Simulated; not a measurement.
# ZrF: one candidate structure

Aim: relax ZrF from this start, cinnabar type (P3_221, No. 154), and see where it ends.

Computed with an electronic-structure code (DFT PBE, scalar-relativistic, plane waves, PAW, unless a step's input says otherwise).

**1. Starting point**

Symmetry: P3_221, No. 154, trigonal system. Conventional cell: a = 3.461 Å, b = 3.461 Å, c = 7.930 Å, α = 90.00°, β = 90.00°, γ = 120.00°. Zr (site symmetry 2) is surrounded by 2 F at 1.98 Å. Around F (site symmetry 2) lie 2 Zr at 1.98 Å.

Structure file:

```cif
data_structure
_symmetry_space_group_name_H-M 'P 1'
_symmetry_Int_Tables_number 1
_cell_length_a 3.4614
_cell_length_b 3.4614
_cell_length_c 7.9299
_cell_angle_alpha 90.000
_cell_angle_beta 90.000
_cell_angle_gamma 120.000
_cell_volume 82.28
loop_
_atom_site_label
_atom_site_type_symbol
_atom_site_fract_x
_atom_site_fract_y
_atom_site_fract_z
_atom_site_occupancy
Zr1 Zr 0.71980 0.00000 0.66667 1
Zr2 Zr 0.00000 0.71980 0.33333 1
Zr3 Zr 0.28020 0.28020 0.00000 1
F1 F 0.48890 0.00000 0.16667 1
F2 F 0.00000 0.48890 0.83333 1
F3 F 0.51110 0.51110 0.50000 1
```

This is candidate A: cinnabar type (P3_221, No. 154).

**2. Quick check of gap, pressure and forces (candidate A)**

File input.yaml:

```yaml
crystal:
  lattice:
    - [3.4614123636, 0.0, 0.0]
    - [-1.7307061819, 2.9976710399, 0.0]
    - [0.0, 0.0, 7.9299289896]
  atoms:
    - { symbol: Zr, position: [0.7198, 0.0, 0.6666666667] }
    - { symbol: Zr, position: [0.0, 0.7198, 0.3333333333] }
    - { symbol: Zr, position: [0.2802, 0.2802, 0.0] }
    - { symbol: F, position: [0.4889, 0.0, 0.1666666667] }
    - { symbol: F, position: [0.0, 0.4889, 0.8333333333] }
    - { symbol: F, position: [0.5111, 0.5111, 0.5] }
basis:
  ecutwfc: 420
kpoints:
  mp_grid: { grid: [6, 6, 2] }
hamiltonian:
  xc: pbe
scf:
  occupations: { method: gaussian, width: 0.1 }
  lower_state_search: "off"
output:
  forces: true
  stress: true
  eigenvalues: true
```

Run with:

```bash
dft run input.yaml --threads 1 --pin off --max-ram 2560MiB --backend cpu --events-out ev --progress --plain --runs-dir out
```

Standard output, shortened:

```text
[...]
SCF converged after 6 iterations
Free energy (F): -14973.731001 eV
[...]
E sigma→0 (E₀):  -14973.708297 eV
Entropy (-TS):   -0.045408 eV (-7.568 meV/atom)
Fermi energy:    15.728473 eV
[...]
--- Forces (eV/Å), atoms counted from 1 ---
  atom   1  Zr    -0.78534584    -0.00000000     0.00000000
  atom   2  Zr     0.39267292    -0.68012945     0.00000000
  atom   3  Zr     0.39267292     0.68012945     0.00000000
  atom   4  F      3.41839819     0.00000000     0.00000000
  atom   5  F     -1.70919909     2.96041967    -0.00000000
  atom   6  F     -1.70919909    -2.96041967     0.00000000
[...]
--- Stress (GPa, compression-positive) ---
       33.613156      -0.000000      -0.000000
       -0.000000      33.613156       0.000000
        0.000000       0.000000      40.000069
  P = ⅓ Tr σ = 35.7421 GPa (357.421 kbar)
--- Band table (eV; the first three rows and the last of 14) ---
[...]
```

It took 3 s on 1 thread of Arm Neoverse V2, shared host; peak memory 0.3 GiB.

Read-out: pressure 35.7 GPa, largest force 3.42 eV/Å, gap on this mesh none (metal). With stress or forces this large, a rough relaxation on a coarse mesh goes ahead of the careful one.

**3. Rough relaxation on the coarse mesh (candidate A)**

input.yaml: that of step 2 with these lines changed.

```diff
@@ -25 +25,6 @@
   eigenvalues: true
+relax:
+  adjacent_minimum: "off"
+  f_tol: 0.04
+  max_steps: 70
+  cell: { stress_tol: 0.4 }
```

Run with:

```bash
dft run input.yaml --threads 1 --pin off --max-ram 2560MiB --backend cpu --events-out ev --progress --plain --runs-dir out
```

Standard output:

```text
Warning: RAYON_NUM_THREADS=1 ignored (pool sized by the plan → 1); use --threads N
Engine: dft, aarch64-unknown-linux-gnu
Pseudopotentials: kind: paw
Pseudopotential: Zr, paw, valence charge 12, recommended cutoff 420 eV (normal), Zr.paw
Pseudopotential: F, paw, valence charge 7, recommended cutoff 420 eV (normal), F.paw
Functional definition: PBE
  parameter kappa = 0.804
  parameter beta = 0.06672455060314922
  exchange = pbe_x(kappa = kappa, mu = beta*pi^2/3)
  correlation = pbe_c(beta = beta)
Crystal: 6 atoms, lattice volume = 82.282 Å³
Basis set: ecut = 420 eV, 1605 PW (Γ), exchange–correlation on 48×48×108 points (8 copies of the dense FFT grid, shifted against one another)
Bands: 35, of which v1, the nominal top of the filled ones, is band 29 counted from 1 (28 counted from 0)
Symmetry: 6 space group operations
Space group: P3221 (ITA 154), of the structure as read, at distance tolerance 4.3e-5 Å
k-points: 14 of 72 (time reversal used)
Non-local potential: Zr, projectors of the file, l = 0: 3, l = 1: 2, l = 2: 2, l = 3: 2
Non-local potential: F, projectors of the file, l = 0: 2, l = 1: 2, l = 2: 1
PAW form: soft (Blöchl's): semilocal exchange-correlation on the pseudo side does not see the compensation charge
PAW one-centre angular grid: Zr, 590 points (default); XC on 64 Gauss nodes
PAW one-centre angular grid: F, 110 points (default); XC on 64 Gauss nodes
Initial density: superposition of atomic densities (neutral atoms: chi_scale 0, normalization atom), corrected by the library's trained network
Initial wavefunctions: pseudopotential atomic-orbital guess
Functional: x = pbe(κ = 0.804, μ = 0.2195149727645171), c = pbe(β = 0.06672455060314922)
SCF iter   1: F=—  HF=-14973.731975 eV  |F-HF|=—  |Δ(HF+E_count)|=         —  Δρ=8.20e-3  dr2=3.08e-2  ethr=1.77e-3  ⟨swp⟩=4.5  Hψ=1890  notcnv=0
preconditioner: auto → Kerker (q_TF=auto, 2.566 Å⁻¹)  [metal: Δε(μ)=0.057 eV  Ē_g=8.049 eV  σ=0.100 eV  W_gap=0.29  n_scr=24 (ndim 8)  ℏωp=21.3 eV  f_vac=0.000  D(μ)=9.10/eV (n_scr^D=124)]
SCF iter   2: F=—  HF=-14973.730914 eV  |F-HF|=—  |Δ(HF+E_count)|=   1.06e-3  Δρ=4.32e-3  dr2=9.13e-3  ethr=5.41e-5  ⟨swp⟩=1.0  Hψ=602  notcnv=0
SCF iter   3: F=—  HF=-14973.731023 eV  |F-HF|=—  |Δ(HF+E_count)|=   1.10e-4  Δρ=1.02e-3  dr2=8.61e-4  ethr=1.60e-5  ⟨swp⟩=1.9  Hψ=637  notcnv=0
SCF iter   4: F=—  HF=-14973.730921 eV  |F-HF|=—  |Δ(HF+E_count)|=   1.03e-4  Δρ=2.59e-4  dr2=3.74e-5  ethr=1.51e-6  ⟨swp⟩=2.0  Hψ=668  notcnv=0
SCF iter   5: F=—  HF=-14973.731001 eV  |F-HF|=—  |Δ(HF+E_count)|=   7.99e-5  Δρ=4.28e-5  dr2=9.38e-7  ethr=6.56e-8  ⟨swp⟩=2.3  Hψ=882  notcnv=0
SCF iter   6: F=-14973.731001 eV  HF=-14973.731001 eV  |F-HF|=1.24e-8  |Δ(HF+E_count)|=   4.79e-7  Δρ=7.12e-6  dr2=2.73e-8  ethr=1.75e-10  ⟨swp⟩=6.8  Hψ=2089  notcnv=0
SCF 1 converged in 6 iterations: F = -14973.731001 eV  dr2 = 2.73e-8
relax step   1: F+E_penalty+E_count = -14973.73100118 eV  Δ(F+E_penalty+E_count) = +0.000e0 eV  max|allowed force component| = 3.418e0 eV/Å  Δτ_max = 0.0000 Å  P = +35.742 GPa  Ω = 82.282 Å³  (6 SCF iters, dr2 threshold 1.00e-7 eV, accepted)
Crystal: 6 atoms, lattice volume = 94.003 Å³
Basis set: ecut = 420 eV, 1803 PW (Γ), exchange–correlation on 48×48×108 points (8 copies of the dense FFT grid, shifted against one another)
Initial density: handed on by an earlier stage of this run
Initial wavefunctions: those handed on with the density
iter 1 solved again at ethr=7.75e-4 eV; its pass at ethr=3.10e-3 eV (dr2=4.42e-1 eV) is discarded
SCF iter   1: F=—  HF=-14975.713862 eV  |F-HF|=—  |Δ(HF+E_count)|=         —  Δρ=1.86e-2  dr2=4.49e-1  ethr=7.75e-4  ⟨swp⟩=1.0  Hψ=2470  notcnv=0
preconditioner: auto → Kerker (q_TF=auto, 2.510 Å⁻¹)  [metal: Δε(μ)=0.040 eV  Ē_g=7.516 eV  σ=0.100 eV  W_gap=0.22  n_scr=24 (ndim 8)  ℏωp=19.9 eV  f_vac=0.000  D(μ)=9.66/eV (n_scr^D=148)]
SCF iter   2: F=—  HF=-14975.620166 eV  |F-HF|=—  |Δ(HF+E_count)|=   9.37e-2  Δρ=1.05e-2  dr2=1.40e-1  ethr=7.75e-4  ⟨swp⟩=2.2  Hψ=602  notcnv=0
SCF iter   3: F=—  HF=-14975.575834 eV  |F-HF|=—  |Δ(HF+E_count)|=   4.43e-2  Δρ=2.58e-3  dr2=8.79e-3  ethr=2.45e-4  ⟨swp⟩=2.5  Hψ=797  notcnv=0
SCF iter   4: F=—  HF=-14975.574437 eV  |F-HF|=—  |Δ(HF+E_count)|=   1.40e-3  Δρ=9.16e-4  dr2=4.47e-4  ethr=1.54e-5  ⟨swp⟩=2.1  Hψ=738  notcnv=0  defer=1
SCF iter   5: F=—  HF=-14975.574959 eV  |F-HF|=—  |Δ(HF+E_count)|=   5.23e-4  Δρ=1.18e-4  dr2=1.06e-5  ethr=7.84e-7  ⟨swp⟩=2.7  Hψ=823  notcnv=0  defer=1
SCF iter   6: F=—  HF=-14975.574962 eV  |F-HF|=—  |Δ(HF+E_count)|=   2.82e-6  Δρ=2.75e-5  dr2=7.29e-7  ethr=1.85e-8  ⟨swp⟩=2.0  Hψ=650  notcnv=0  defer=1
SCF iter   7: F=-14975.574962 eV  HF=-14975.574962 eV  |F-HF|=9.40e-10  |Δ(HF+E_count)|=   1.05e-8  Δρ=5.76e-6  dr2=2.97e-8  ethr=1.05e-9  ⟨swp⟩=5.6  Hψ=1630  notcnv=0
SCF 2 converged in 7 iterations: F = -14975.574962 eV  dr2 = 2.97e-8
relax step   2: F+E_penalty+E_count = -14975.57496196 eV  Δ(F+E_penalty+E_count) = -1.844e0 eV  max|allowed force component| = 1.056e0 eV/Å  Δτ_max = 0.0526 Å  P = +7.672 GPa  Ω = 94.003 Å³  energy of the carried Pulay correction = -3.154e-2 eV  (7 SCF iters, dr2 threshold 6.00e-7 eV, accepted)
Crystal: 6 atoms, lattice volume = 96.442 Å³
Basis set: ecut = 420 eV, 1887 PW (Γ), exchange–correlation on 48×48×108 points (8 copies of the dense FFT grid, shifted against one another)
iter 1 solved again at ethr=5.26e-4 eV; its pass at ethr=3.10e-3 eV (dr2=3.00e-1 eV) is discarded
SCF iter   1: F=—  HF=-14976.104014 eV  |F-HF|=—  |Δ(HF+E_count)|=         —  Δρ=2.15e-2  dr2=3.01e-1  ethr=5.26e-4  ⟨swp⟩=1.0  Hψ=2859  notcnv=0
preconditioner: auto → Kerker (q_TF=auto, 2.499 Å⁻¹)  [metal: Δε(μ)=0.025 eV  Ē_g=6.984 eV  σ=0.100 eV  W_gap=0.14  n_scr=24 (ndim 8)  ℏωp=19.6 eV  f_vac=0.000  D(μ)=8.78/eV (n_scr^D=112)]
SCF iter   2: F=—  HF=-14976.040312 eV  |F-HF|=—  |Δ(HF+E_count)|=   6.37e-2  Δρ=1.13e-2  dr2=1.04e-1  ethr=5.26e-4  ⟨swp⟩=1.0  Hψ=490  notcnv=0
SCF iter   3: F=—  HF=-14976.009901 eV  |F-HF|=—  |Δ(HF+E_count)|=   3.04e-2  Δρ=2.45e-3  dr2=5.20e-3  ethr=1.83e-4  ⟨swp⟩=2.0  Hψ=692  notcnv=0
SCF iter   4: F=—  HF=-14976.009052 eV  |F-HF|=—  |Δ(HF+E_count)|=   8.49e-4  Δρ=8.48e-4  dr2=5.72e-4  ethr=9.13e-6  ⟨swp⟩=2.0  Hψ=645  notcnv=0
SCF iter   5: F=—  HF=-14976.009268 eV  |F-HF|=—  |Δ(HF+E_count)|=   2.16e-4  Δρ=1.77e-4  dr2=2.26e-5  ethr=1.00e-6  ⟨swp⟩=2.5  Hψ=810  notcnv=0
SCF iter   6: F=-14976.009281 eV  HF=-14976.009281 eV  |F-HF|=2.80e-7  |Δ(HF+E_count)|=   1.28e-5  Δρ=2.68e-5  dr2=5.52e-7  ethr=1.05e-9  ⟨swp⟩=4.8  Hψ=2285  notcnv=0
SCF 3 converged in 6 iterations: F = -14976.009281 eV  dr2 = 5.52e-7
relax step   3: F+E_penalty+E_count = -14976.00928104 eV  Δ(F+E_penalty+E_count) = -4.343e-1 eV  max|allowed force component| = 2.535e-1 eV/Å  Δτ_max = 0.0918 Å  P = +0.378 GPa  Ω = 96.442 Å³  energy of the carried Pulay correction = -3.759e-2 eV  (6 SCF iters, dr2 threshold 6.00e-7 eV, accepted)
[... from here on, the SCF cycles and remarks between the steps are left out ...]
relax step   4: F+E_penalty+E_count = -14976.11689105 eV  Δ(F+E_penalty+E_count) = -1.076e-1 eV  max|allowed force component| = 1.182e-1 eV/Å  Δτ_max = 0.0888 Å  P = -1.662 GPa  Ω = 95.713 Å³  energy of the carried Pulay correction = -3.579e-2 eV  (6 SCF iters, dr2 threshold 6.00e-7 eV, accepted)
relax step   5: F+E_penalty+E_count = -14976.12620499 eV  Δ(F+E_penalty+E_count) = -9.314e-3 eV  max|allowed force component| = 7.575e-2 eV/Å  Δτ_max = 0.0322 Å  P = +0.019 GPa  Ω = 94.655 Å³  energy of the carried Pulay correction = -3.317e-2 eV  (6 SCF iters, dr2 threshold 6.00e-7 eV, accepted)
relax step   6: F+E_penalty+E_count = -14976.12810267 eV  Δ(F+E_penalty+E_count) = -1.898e-3 eV  max|allowed force component| = 5.306e-2 eV/Å  Δτ_max = 0.0146 Å  P = -0.012 GPa  Ω = 95.119 Å³  energy of the carried Pulay correction = -3.433e-2 eV  (6 SCF iters, dr2 threshold 3.59e-7 eV, accepted)
relax step   7: F+E_penalty+E_count = -14976.13055640 eV  Δ(F+E_penalty+E_count) = -2.454e-3 eV  max|allowed force component| = 3.743e-2 eV/Å  Δτ_max = 0.0333 Å  P = -0.091 GPa  Ω = 96.140 Å³  energy of the carried Pulay correction = -3.684e-2 eV  (6 SCF iters, dr2 threshold 1.76e-7 eV, accepted)
relax step   8: F+E_penalty+E_count = -14976.11680759 eV  Δ(F+E_penalty+E_count) = +1.375e-2 eV  max|allowed force component| = 8.039e-2 eV/Å  Δτ_max = 0.0805 Å  P = -0.626 GPa  Ω = 98.591 Å³  energy of the carried Pulay correction = -4.278e-2 eV  (7 SCF iters, dr2 threshold 6.00e-7 eV, rejected (line search))
relax step   9: F+E_penalty+E_count = -14976.13340942 eV  Δ(F+E_penalty+E_count) = -2.853e-3 eV  max|allowed force component| = 2.065e-2 eV/Å  Δτ_max = 0.0327 Å  P = +0.165 GPa  Ω = 96.683 Å³  energy of the carried Pulay correction = -3.817e-2 eV  (8 SCF iters, accepted)
relax step  10: F+E_penalty+E_count = -14976.33801788 eV  Δ(F+E_penalty+E_count) = -2.046e-1 eV  max|allowed force component| = 1.670e-2 eV/Å  Δτ_max = 0.0000 Å  P = +3.032 GPa  Ω = 96.683 Å³  stress off target by 3.98e0 GPa  SCF on the basis re-selected at this cell (its energy is not comparable with the rows above)  (6 SCF iters)
relax step  11: F+E_penalty+E_count = -14976.41324314 eV  Δ(F+E_penalty+E_count) = -7.523e-2 eV  max|allowed force component| = 1.227e-2 eV/Å  Δτ_max = 0.0611 Å  P = +1.915 GPa  Ω = 99.878 Å³  energy of the carried Pulay correction = -8.964e-3 eV  (7 SCF iters, dr2 threshold 6.00e-7 eV, accepted)
relax step  12: F+E_penalty+E_count = -14976.42240944 eV  Δ(F+E_penalty+E_count) = -9.166e-3 eV  max|allowed force component| = 1.474e-1 eV/Å  Δτ_max = 0.0918 Å  P = +0.497 GPa  Ω = 104.996 Å³  energy of the carried Pulay correction = -2.940e-2 eV  (7 SCF iters, dr2 threshold 6.00e-7 eV, accepted)
relax step  13: F+E_penalty+E_count = -14976.41772719 eV  Δ(F+E_penalty+E_count) = +4.682e-3 eV  max|allowed force component| = 1.484e-1 eV/Å  Δτ_max = 0.0474 Å  P = -1.326 GPa  Ω = 105.425 Å³  energy of the carried Pulay correction = -3.145e-2 eV  (6 SCF iters, dr2 threshold 6.00e-7 eV, rejected (line search))
relax step  14: F+E_penalty+E_count = -14976.43431316 eV  Δ(F+E_penalty+E_count) = -1.190e-2 eV  max|allowed force component| = 3.545e-2 eV/Å  Δτ_max = 0.0237 Å  P = +0.101 GPa  Ω = 104.559 Å³  energy of the carried Pulay correction = -2.728e-2 eV  (8 SCF iters, accepted)
relax step  15: F+E_penalty+E_count = -14976.47576130 eV  Δ(F+E_penalty+E_count) = -4.145e-2 eV  max|allowed force component| = 3.474e-2 eV/Å  Δτ_max = 0.0000 Å  P = +0.371 GPa  Ω = 104.559 Å³  stress off target by 6.00e-1 GPa  SCF on the basis re-selected at this cell (its energy is not comparable with the rows above)  (6 SCF iters)
relax step  16: F+E_penalty+E_count = -14976.47755251 eV  Δ(F+E_penalty+E_count) = -1.791e-3 eV  max|allowed force component| = 2.695e-2 eV/Å  Δτ_max = 0.0103 Å  P = +0.478 GPa  Ω = 104.542 Å³  energy of the carried Pulay correction = -1.684e-6 eV  (5 SCF iters, dr2 threshold 6.00e-7 eV, accepted)
relax step  17: F+E_penalty+E_count = -14976.47652514 eV  Δ(F+E_penalty+E_count) = +1.027e-3 eV  max|allowed force component| = 1.248e-2 eV/Å  Δτ_max = 0.0040 Å  P = -0.160 GPa  Ω = 105.397 Å³  energy of the carried Pulay correction = -1.926e-3 eV  (5 SCF iters, dr2 threshold 6.00e-7 eV, accepted)
iter 1 solved again at ethr=7.91e-8 eV; its pass at ethr=3.10e-3 eV (dr2=4.51e-5 eV) is discarded
SCF iter   1: F=—  HF=-14976.478608 eV  |F-HF|=—  |Δ(HF+E_count)|=         —  Δρ=1.01e-4  dr2=1.68e-6  ethr=7.91e-8  ⟨swp⟩=3.1  Hψ=3217  notcnv=0
preconditioner: auto → Kerker (q_TF=auto, 2.463 Å⁻¹)  [metal: Δε(μ)=0.027 eV  Ē_g=6.878 eV  σ=0.100 eV  W_gap=0.15  n_scr=22 (ndim 8)  ℏωp=18.8 eV  f_vac=0.000  D(μ)=5.38/eV (n_scr^D=36)]
SCF iter   2: F=—  HF=-14976.478614 eV  |F-HF|=—  |Δ(HF+E_count)|=   5.36e-6  Δρ=4.85e-5  dr2=4.89e-7  ethr=2.94e-9  ⟨swp⟩=2.0  Hψ=669  notcnv=0
SCF iter   3: F=—  HF=-14976.478615 eV  |F-HF|=—  |Δ(HF+E_count)|=   1.57e-6  Δρ=1.69e-5  dr2=7.94e-8  ethr=8.58e-10  ⟨swp⟩=2.0  Hψ=631  notcnv=0
SCF iter   4: F=—  HF=-14976.478615 eV  |F-HF|=—  |Δ(HF+E_count)|=   1.46e-7  Δρ=2.61e-6  dr2=8.18e-9  ethr=1.39e-10  ⟨swp⟩=2.2  Hψ=722  notcnv=0
SCF iter   5: F=-14976.478615 eV  HF=-14976.478615 eV  |F-HF|=2.55e-11  |Δ(HF+E_count)|=   4.16e-9  Δρ=3.51e-7  dr2=9.63e-11  ethr=6.74e-12  ⟨swp⟩=4.1  Hψ=1438  notcnv=0
SCF 18 converged in 5 iterations: F = -14976.478615 eV  dr2 = 9.63e-11
relax step  18: F+E_penalty+E_count = -14976.47861524 eV  Δ(F+E_penalty+E_count) = -2.090e-3 eV  max|allowed force component| = 1.236e-2 eV/Å  Δτ_max = 0.0000 Å  P = -0.147 GPa  Ω = 105.397 Å³  stress off target by 1.97e-1 GPa  SCF on the basis re-selected at this cell (its energy is not comparable with the rows above)  (5 SCF iters)
basis re-selected at this cell: Δ(F+E_penalty+E_count) = -2.090e-3 eV, ΔP = +0.013 GPa vs the last step (what re-selecting the basis moved, of the pressure what is left beyond the Pulay correction that the steps carried, after the strain that the cell walked since its last selection, with what the two solves' SCF thresholds leave and, on support functions, any second-order correction that the steps lacked; it is no measure of the basis error at this ecutwfc). This SCF's stress stands 1.97e-1 GPa from its target on what of the cell is left free (relax.cell.stress_tol is 4.00e-1 GPa) and its largest allowed force component is 1.24e-2 eV/Å (relax.f_tol is 4.00e-2 eV/Å): within both
SCF converged after 5 iterations
Free energy (F): -14976.478615 eV
Harris-Foulkes:  -14976.478615 eV  (|F-HF|=2.55e-11)
Internal energy: -14976.451703 eV  (E = F + TS)
E sigma→0 (E₀):  -14976.465159 eV
Entropy (-TS):   -0.026912 eV (-4.485 meV/atom)
Fermi energy:    11.482594 eV
--- Per-component energies (eV) ---
  E_band       = -465.003991
  E_kinetic    = 1613.825845
  E_local      = -3902.801546  (includes V_loc(G=0)·N_el)
  E_nonlocal   = 462.262176
  E_hartree    = 1337.398074
  E_xc         = -720.262919
  E_vxc        = -874.234388  (∫ρ·V_xc dr)
  E_paw        = -9463.411177  (= ΣΔE_a)
  E_vpaw       = -438.858412  (= ΣTr[D̂ρ^β])
  E_aug_tail   = 0.006313  (compensation charges beyond the density's cutoff)
  E_ewald      = -4303.468470
  E_smearing   = -0.026912  (= −TS)
  E_closure    = 0.000000  (closes the sum)
  Σ components = -14976.478615   (vs F -14976.478615, Δ=0.00e0)
--- Forces (eV/Å), atoms counted from 1 ---
  atom   1  Zr     0.00324473     0.00000000     0.00000000
  atom   2  Zr    -0.00162236     0.00281002    -0.00000000
  atom   3  Zr    -0.00162236    -0.00281002     0.00000000
  atom   4  F     -0.01236140    -0.00000000     0.00000000
  atom   5  F      0.00618070    -0.01070528    -0.00000000
  atom   6  F      0.00618070     0.01070528     0.00000000
  max |Σ_I F_I| component: 8.67e-17 eV/Å
--- Stress (GPa, compression-positive) ---
       -0.122190      -0.000000      -0.000000
        0.000000      -0.122190       0.000000
        0.000000       0.000000      -0.196527
  P = ⅓ Tr σ = -0.1470 GPa (-1.470 kbar)
--- Band table (eV; the first three rows and the last of 14) ---
  k-point 0: bands = ["-38.4932", "-38.4345", "-38.4345", "-17.5222", "-17.5222", "-16.8142", "-16.4570", "-16.4570", "-16.3985", "-16.3030", "-16.3030", "-16.1572", "-15.1514", "-14.0864", "-14.0864", "2.4652", "2.4652", "2.8270", "2.8270", "3.2331", "3.4741", "3.7141", "3.7141", "3.8667", "8.1580", "10.5177", "10.5177", "11.3494", "11.3494", "11.6696", "11.6696", "11.9943", "12.4528", "13.3475", "13.5278"]
  k-point 1: bands = ["-38.4737", "-38.4737", "-38.4148", "-17.6911", "-17.1008", "-17.1008", "-16.4853", "-16.3430", "-16.3430", "-16.3261", "-16.3261", "-16.3070", "-14.7010", "-14.7010", "-13.8329", "2.1126", "2.8841", "2.8841", "2.9345", "3.3597", "3.3597", "3.4424", "3.7708", "3.7708", "9.1574", "9.1574", "10.8355", "11.2034", "11.2034", "11.7831", "11.9160", "11.9160", "11.9891", "12.9924", "13.4595"]
  k-point 2: bands = ["-38.4874", "-38.4361", "-38.4352", "-17.5759", "-17.5559", "-16.7888", "-16.4716", "-16.4595", "-16.4326", "-16.3182", "-16.2999", "-16.1817", "-15.0633", "-14.0804", "-14.0598", "2.4365", "2.4589", "2.9195", "2.9383", "3.3214", "3.5086", "3.5304", "3.6422", "3.8466", "8.6610", "10.4803", "10.6212", "11.0954", "11.2462", "11.6599", "11.7989", "12.3469", "12.4705", "13.1173", "13.4336"]
  k-point 13: bands = ["-38.4515", "-38.4474", "-38.4474", "-17.9115", "-17.1981", "-17.1981", "-16.4940", "-16.4940", "-16.3255", "-16.3255", "-16.3167", "-16.2893", "-14.5442", "-14.5442", "-13.7482", "2.1915", "2.8634", "2.8634", "3.3747", "3.3747", "3.4808", "3.5351", "3.5629", "3.5629", "10.4637", "10.4637", "10.7782", "11.2840", "11.4817", "11.4817", "12.3235", "12.3235", "12.5377", "13.5760", "13.6545"]
--- Relaxed structure (15 steps of the walk, 13 accepted, 3 SCFs on fresh bases) ---
  F+E_penalty+E_count = -14976.47861524 eV   max|allowed force component| = 1.236e-2 eV/Å   (the final SCF, on the basis selected at the relaxed cell)
  cell:  # Å, volume = 105.3974 Å³
    - [4.072667997202704, 6.793045981120021e-11, 1.6144482071120817e-32]
    - [-2.0363339986601816, 3.5270339467234666, -2.6301326545897674e-32]
    - [3.698623074959168e-32, -4.8222554015290437e-32, 7.33738701022122]
  atoms:
    - { symbol: Zr, position: [0.6457786636137176, -8.564142562284351e-19, 0.6666666666666666] }
    - { symbol: Zr, position: [-7.484795563148547e-34, 0.6457786636137177, 0.33333333333333337] }
    - { symbol: Zr, position: [0.3542213363862823, 0.3542213363862822, -1.7105694144590052e-49] }
    - { symbol: F, position: [0.4792526548234393, 2.1291325236733784e-18, 0.16666666666666666] }
    - { symbol: F, position: [8.326672684688674e-17, 0.4792526548234394, 0.8333333333333334] }
    - { symbol: F, position: [0.5207473451765607, 0.5207473451765607, 0.5] }
```

Wall time 76 s (1 thread of Arm Neoverse V2, shared host); peak memory 0.34 GiB.

Step by step:

| step | E - E(step 1) (eV/cell) | largest force component (eV/Å) | pressure (GPa) | volume (Å³) |
| --- | --- | --- | --- | --- |
| 1 | 0.0000 | 3.4184 | 35.74 | 82.28 |
| 2 | -1.8440 | 1.0562 | 7.67 | 94.00 |
| 3 | -2.2783 | 0.2535 | 0.38 | 96.44 |
| 4 | -2.3859 | 0.1182 | -1.66 | 95.71 |
| 5 | -2.3952 | 0.0758 | 0.02 | 94.66 |
| 6 | -2.3971 | 0.0531 | -0.01 | 95.12 |
| 7 | -2.3996 | 0.0374 | -0.09 | 96.14 |
| 8 | -2.3858 | 0.0804 | -0.63 | 98.59 |
| 9 | -2.4024 | 0.0207 | 0.17 | 96.68 |
| 10 | -2.6070 | 0.0167 | 3.03 | 96.68 |
| 11 | -2.6822 | 0.0123 | 1.92 | 99.88 |
| 12 | -2.6914 | 0.1474 | 0.50 | 105.00 |
| 13 | -2.6867 | 0.1484 | -1.33 | 105.43 |
| 14 | -2.7033 | 0.0355 | 0.10 | 104.56 |
| 15 | -2.7448 | 0.0347 | 0.37 | 104.56 |
| 16 | -2.7466 | 0.0270 | 0.48 | 104.54 |
| 17 | -2.7455 | 0.0125 | -0.16 | 105.40 |
| 18 | -2.7476 | 0.0124 | -0.15 | 105.40 |

Step 1 is the start. Steps 10, 15, 18 each repeat the geometry before them on a plane-wave basis chosen anew, so the energy can jump there without any move. Steps 8, 13 were tried and not accepted.

|  | before | after | change |
| --- | --- | --- | --- |
| a (Å) | 3.461 | 4.073 | +17.7 % |
| b (Å) | 3.461 | 4.073 | +17.7 % |
| c (Å) | 7.930 | 7.337 | -7.5 % |
| volume (Å³/atom) | 13.71 | 17.57 | +28.1 % |
| shortest distance (Å) | 1.977 | 2.138 | +8.1 % |
| space group (0.01 Å) | P3_221 | P3_221 | same |

Forces and stress were held to the start's 6 operations: a distortion of lower symmetry was not tested.

(Part 1 of 2 ends here.)
